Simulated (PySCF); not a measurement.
**One shape, several levels: C2H4BrF (SMILES CC(F)Br)**

Wanted: a comparison of 4 runs (HF/def2-SVP, B3LYP/6-31G*, SVWN5/6-31G**, M06-2X/def2-TZVP) of C2H4BrF. The job is set up through a Python script.

Program for the calculation: PySCF 2.14.0.

1 further run of the same task is left out (set aside as unsound or not needed).

**1. The system as given**

C2H4BrF has 8 atoms, charge 0, and is taken as a singlet. SMILES: `CC(F)Br`. The shape is that of a PBE0-D4/def2-TZVP optimisation.

Bond lengths: C1–C2 1.498 Å, C2–F3 1.360 Å, C2–Br4 1.955 Å, C1–H5 1.090 Å, C1–H6 1.093 Å, C1–H7 1.090 Å, C2–H8 1.090 Å. Some angles: C1–C2–F3 110.4°, C1–C2–Br4 111.1°, F3–C2–Br4 108.4°, C1–C2–H8 113.8°, F3–C2–H8 108.2°, Br4–C2–H8 104.7°, C2–C1–H5 110.3°, C2–C1–H6 108.9°, C2–C1–H7 110.4°, H5–C1–H6 109.0°.

**2. Energy and gradient at HF/def2-SVP (run 1)**

calc.py

```python
import pyscf.grad
from pyscf import gto

mol = gto.M(
    atom=[
    ('C', (0.098900, 0.803100, 0.052200)),
    ('C', (-0.106000, -0.679500, 0.104600)),
    ('F', (0.941100, -1.282000, 0.728500)),
    ('Br', (-0.268000, -1.430300, -1.693200)),
    ('H', (-0.749600, 1.285600, -0.432300)),
    ('H', (0.190700, 1.183600, 1.072800)),
    ('H', (1.007900, 1.041000, -0.500600)),
    ('H', (-1.022900, -0.978600, 0.612000)),
],
    basis='def2-svp',
    verbose=4,
    max_memory=1860,
)

mf = mol.RHF()
mf.conv_tol = 1e-10
mf.kernel()
if not mf.converged:
    mf = mf.newton().run(mf.mo_coeff, mf.mo_occ)

etot = mf.e_tot
print('E = %.10f Eh' % etot)
grad = mf.Gradients().kernel()
mf.analyze()
```

The run is started by

```console
$ OMP_NUM_THREADS=1 python calc.py
```

The program printed:

```text
PySCF version 2.14.0

[... 78 lines left out ...]
Total Energy =                       -2749.460664190459283
[... 10 lines left out ...]
MO #4   energy= -58.5067041830013  occ= 2
[... 8 lines left out ...]
MO #13  energy= -3.18710359906384  occ= 2
[... 8 lines left out ...]
MO #22  energy= -0.745585803329386 occ= 2
[... 8 lines left out ...]
MO #31  energy= 0.15071138623874   occ= 0
[... 8 lines left out ...]
MO #40  energy= 0.597726470104298  occ= 0
[... 8 lines left out ...]
MO #49  energy= 0.84663220821041   occ= 0
[... 8 lines left out ...]
MO #58  energy= 1.24461004992519   occ= 0
[... 8 lines left out ...]
MO #67  energy= 2.00983720942073   occ= 0
[... 8 lines left out ...]
MO #76  energy= 2.4605114817819    occ= 0
[... 8 lines left out ...]
MO #85  energy= 3.47113239155094   occ= 0
[... 8 lines left out ...]
MO #94  energy= 4.25637029146363   occ= 0
[... 66 lines left out ...]
pop of  3 Br 4dxy         0.00032
pop of  3 Br 4dyz         0.00554
pop of  3 Br 4dz^2        0.00755
pop of  3 Br 4dxz         0.00102
pop of  3 Br 4dx2-y2      0.00044
pop of  3 Br 5dxy         0.00001
pop of  3 Br 5dyz         0.00010
pop of  3 Br 5dz^2        0.00016
pop of  3 Br 5dxz         0.00006
pop of  3 Br 5dx2-y2      0.00002
pop of  4 H 1s            0.88773
pop of  4 H 2s            0.00889
pop of  4 H 2px           0.00100
pop of  4 H 2py           0.00059
pop of  4 H 2pz           0.00041
pop of  5 H 1s            0.89197
pop of  5 H 2s            0.00932
pop of  5 H 2px           0.00005
pop of  5 H 2py           0.00038
pop of  5 H 2pz           0.00148
pop of  6 H 1s            0.88464
pop of  6 H 2s            0.01000
pop of  6 H 2px           0.00126
pop of  6 H 2py           0.00017
pop of  6 H 2pz           0.00047
pop of  7 H 1s            0.87457
pop of  7 H 2s            0.01284
pop of  7 H 2px           0.00169
pop of  7 H 2py           0.00042
pop of  7 H 2pz           0.00072
 ** Mulliken atomic charges  **
charge of    0C =     -0.24608
charge of    1C =      0.30961
charge of    2F =     -0.33630
charge of    3Br =     -0.13863
charge of    4H =      0.10138
charge of    5H =      0.09681
charge of    6H =      0.10345
charge of    7H =      0.10977
Dipole moment(X, Y, Z, Debye): -1.21551,  1.93048,  0.90269
```

It took 17 s on 1 thread of Intel Xeon at 2.70GHz, shared host; peak memory 0.2 GiB.

**3. Energy and forces at B3LYP/6-31G(d) (spherical functions) (run 2)**

job.py

```python
import pyscf.grad
from pyscf import gto, dft

mol = gto.Mole()
mol.atom = '''
C    0.098900   0.803100   0.052200
C   -0.106000  -0.679500   0.104600
F    0.941100  -1.282000   0.728500
Br  -0.268000  -1.430300  -1.693200
H   -0.749600   1.285600  -0.432300
H    0.190700   1.183600   1.072800
H    1.007900   1.041000  -0.500600
H   -1.022900  -0.978600   0.612000
'''
mol.basis = '6-31g*'
mol.charge = 0
mol.max_memory = 1860
mol.verbose = 4
mol.build()

ks = dft.RKS(mol, xc='b3lyp')
ks.conv_tol = 1e-10
ks.grids.level = 5
ks.kernel()
if not ks.converged:
    ks = ks.newton().run(ks.mo_coeff, ks.mo_occ)

etot = ks.e_tot
print('E = %.10f Eh' % etot)
grad = ks.Gradients().kernel()
ks.analyze()
```

The run is started by

```console
$ OMP_NUM_THREADS=1 python job.py
```

The program printed:

```text
PySCF version 2.14.0

[... 76 lines left out ...]
converged SCF energy = -2752.32988766721
[... 23 lines left out ...]
MO #2   energy= -62.5063126123413  occ= 2
[... 7 lines left out ...]
MO #10  energy= -6.5330154190264   occ= 2
[... 7 lines left out ...]
MO #18  energy= -1.22133584059484  occ= 2
[... 7 lines left out ...]
MO #26  energy= -0.414797635630383 occ= 2
[... 7 lines left out ...]
MO #34  energy= 0.133305752118715  occ= 0
[... 7 lines left out ...]
MO #42  energy= 0.453506657578885  occ= 0
[... 7 lines left out ...]
MO #50  energy= 0.775362857733963  occ= 0
[... 7 lines left out ...]
MO #58  energy= 1.20111965965536   occ= 0
[... 7 lines left out ...]
MO #66  energy= 1.82834028157937   occ= 0
[... 7 lines left out ...]
MO #74  energy= 2.45338087345316   occ= 0
[... 7 lines left out ...]
MO #82  energy= 4.96110561152659   occ= 0
[... 54 lines left out ...]
pop of  3 Br 3pz          1.99980
pop of  3 Br 4px          1.97043
pop of  3 Br 4py          1.86538
pop of  3 Br 4pz          1.32682
pop of  3 Br 5px          0.00156
pop of  3 Br 5py          0.00206
pop of  3 Br 5pz          0.00676
pop of  3 Br 3dxy         1.99988
pop of  3 Br 3dyz         1.99984
pop of  3 Br 3dz^2        1.99982
pop of  3 Br 3dxz         1.99985
pop of  3 Br 3dx2-y2      1.99988
pop of  3 Br 4dxy         0.00038
pop of  3 Br 4dyz         0.00329
pop of  3 Br 4dz^2        0.00417
pop of  3 Br 4dxz         0.00124
pop of  3 Br 4dx2-y2      0.00056
pop of  3 Br 5dxy         0.00002
pop of  3 Br 5dyz         0.00020
pop of  3 Br 5dz^2        0.00027
pop of  3 Br 5dxz         0.00008
pop of  3 Br 5dx2-y2      0.00003
pop of  4 H 1s            0.87023
pop of  4 H 2s            0.00797
pop of  5 H 1s            0.87372
pop of  5 H 2s            0.00847
pop of  6 H 1s            0.86831
pop of  6 H 2s            0.00894
pop of  7 H 1s            0.86703
pop of  7 H 2s            0.01004
 ** Mulliken atomic charges  **
charge of    0C =     -0.30955
charge of    1C =      0.21780
charge of    2F =     -0.27533
charge of    3Br =     -0.11820
charge of    4H =      0.12180
charge of    5H =      0.11781
charge of    6H =      0.12275
charge of    7H =      0.12293
Dipole moment(X, Y, Z, Debye): -0.86569,  1.74128,  1.10931
```

It took 32 s on 1 thread of Intel Xeon at 2.70GHz, shared host; peak memory 0.8 GiB.

Run 3 isn't shown in full; the table further down has it.

**4. Energy and gradient at M06-2X/def2-TZVP (run 4)**

run.py

```python
from pyscf import gto, dft

mol = gto.M(
    atom='''
C    0.098900   0.803100   0.052200
C   -0.106000  -0.679500   0.104600
F    0.941100  -1.282000   0.728500
Br  -0.268000  -1.430300  -1.693200
H   -0.749600   1.285600  -0.432300
H    0.190700   1.183600   1.072800
H    1.007900   1.041000  -0.500600
H   -1.022900  -0.978600   0.612000
''',
    max_memory=1860,
    spin=0,
    basis='def2-tzvp',
    verbose=4,
)

ks = dft.RKS(mol, xc='m06-2x')
ks.conv_tol = 1e-10
ks.grids.level = 5
ks.kernel()
if not ks.converged:
    ks = ks.newton().run(ks.mo_coeff, ks.mo_occ)

e_tot = ks.e_tot
print('E(%s) = %.9f' % ('M06-2X', e_tot))
grad = ks.nuc_grad_method().kernel()
ks.analyze()
```

The run is started by

```console
$ OMP_NUM_THREADS=1 python run.py
```

The program printed:

```text
PySCF version 2.14.0

[... 99 lines left out ...]
DFT Exchange-Correlation Energy =     -114.156383350785433
[... 16 lines left out ...]
MO #15  energy= -2.87604391061484  occ= 2
[... 14 lines left out ...]
MO #30  energy= -0.346514117695285 occ= 2
[... 14 lines left out ...]
MO #45  energy= 0.32677746078498   occ= 0
[... 14 lines left out ...]
MO #60  energy= 0.77117478621263   occ= 0
[... 14 lines left out ...]
MO #75  energy= 1.40490265054661   occ= 0
[... 14 lines left out ...]
MO #90  energy= 1.68327573202916   occ= 0
[... 14 lines left out ...]
MO #105 energy= 2.35245485356855   occ= 0
[... 14 lines left out ...]
MO #120 energy= 3.11338174289258   occ= 0
[... 14 lines left out ...]
MO #135 energy= 3.88600066809082   occ= 0
[... 14 lines left out ...]
MO #150 energy= 6.90951934681734   occ= 0
[... 14 lines left out ...]
MO #165 energy= 57.3031561750892   occ= 0
[... 137 lines left out ...]
pop of  3 Br 4f-2         0.00014
pop of  3 Br 4f-1         0.00044
pop of  3 Br 4f+0         0.00040
pop of  3 Br 4f+1         0.00024
pop of  3 Br 4f+2         0.00015
pop of  3 Br 4f+3         0.00001
pop of  4 H 1s            0.85873
pop of  4 H 2s            0.00426
pop of  4 H 3s            0.00264
pop of  4 H 2px           0.00040
pop of  4 H 2py           0.00025
pop of  4 H 2pz           0.00018
pop of  5 H 1s            0.86332
pop of  5 H 2s            0.00459
pop of  5 H 3s            0.00261
pop of  5 H 2px           0.00002
pop of  5 H 2py           0.00016
pop of  5 H 2pz           0.00061
pop of  6 H 1s            0.85863
pop of  6 H 2s            0.00481
pop of  6 H 3s            0.00279
pop of  6 H 2px           0.00050
pop of  6 H 2py           0.00007
pop of  6 H 2pz           0.00019
pop of  7 H 1s            0.85715
pop of  7 H 2s            0.00623
pop of  7 H 3s            0.00348
pop of  7 H 2px           0.00086
pop of  7 H 2py           0.00032
pop of  7 H 2pz           0.00046
 ** Mulliken atomic charges  **
charge of    0C =     -0.34430
charge of    1C =      0.22542
charge of    2F =     -0.29689
charge of    3Br =     -0.11098
charge of    4H =      0.13354
charge of    5H =      0.12869
charge of    6H =      0.13302
charge of    7H =      0.13151
Dipole moment(X, Y, Z, Debye): -1.00774,  1.80911,  0.94033
```

Run time: 2.7 min. Hardware: 1 thread of Intel Xeon at 2.70GHz, shared host; peak memory 2.1 GiB.

**5. Overview of the runs**

| run | level | integration grid | energy (Eh) | dipole moment (D) | HOMO energy (eV) | LUMO energy (eV) | wall time |
| --- | --- | --- | --- | --- | --- | --- | --- |
| 1 | HF/def2-SVP | – | -2749.460664 | 2.45 | -11.16 | 4.10 | 17 s |
| 2 | B3LYP/6-31G* (spherical functions) | 5 | -2752.329888 | 2.24 | -7.75 | -0.22 | 32 s |
| 3 | SVWN5/6-31G** (spherical functions) | 5 | -2747.381100 | 2.25 | -6.78 | -1.17 | 25 s |
| 4 | M06-2X/def2-TZVP | 5 | -2752.655504 | 2.27 | -9.43 | 0.79 | 2.7 min |

**6. Results**

```
                       quantity           value
            run 4: total energy  -2752.65550 Eh
           run 4: dipole moment          2.27 D
             run 4: HOMO energy        -9.43 eV
             run 4: LUMO energy         0.79 eV
           run 4: HOMO–LUMO gap        10.22 eV
run 4: largest force on an atom      0.209 eV/Å
```

The dipole moment (its size) runs from 2.24 D (B3LYP/6-31G*) to 2.45 D (HF/def2-SVP). The two ends differ in method and basis. The HOMO–LUMO gap runs from 5.61 eV (SVWN5/6-31G**) to 15.26 eV (HF/def2-SVP). Totals of different functionals can't be ranked against each other. All runs together took 3.9 min, the longest 2.7 min.
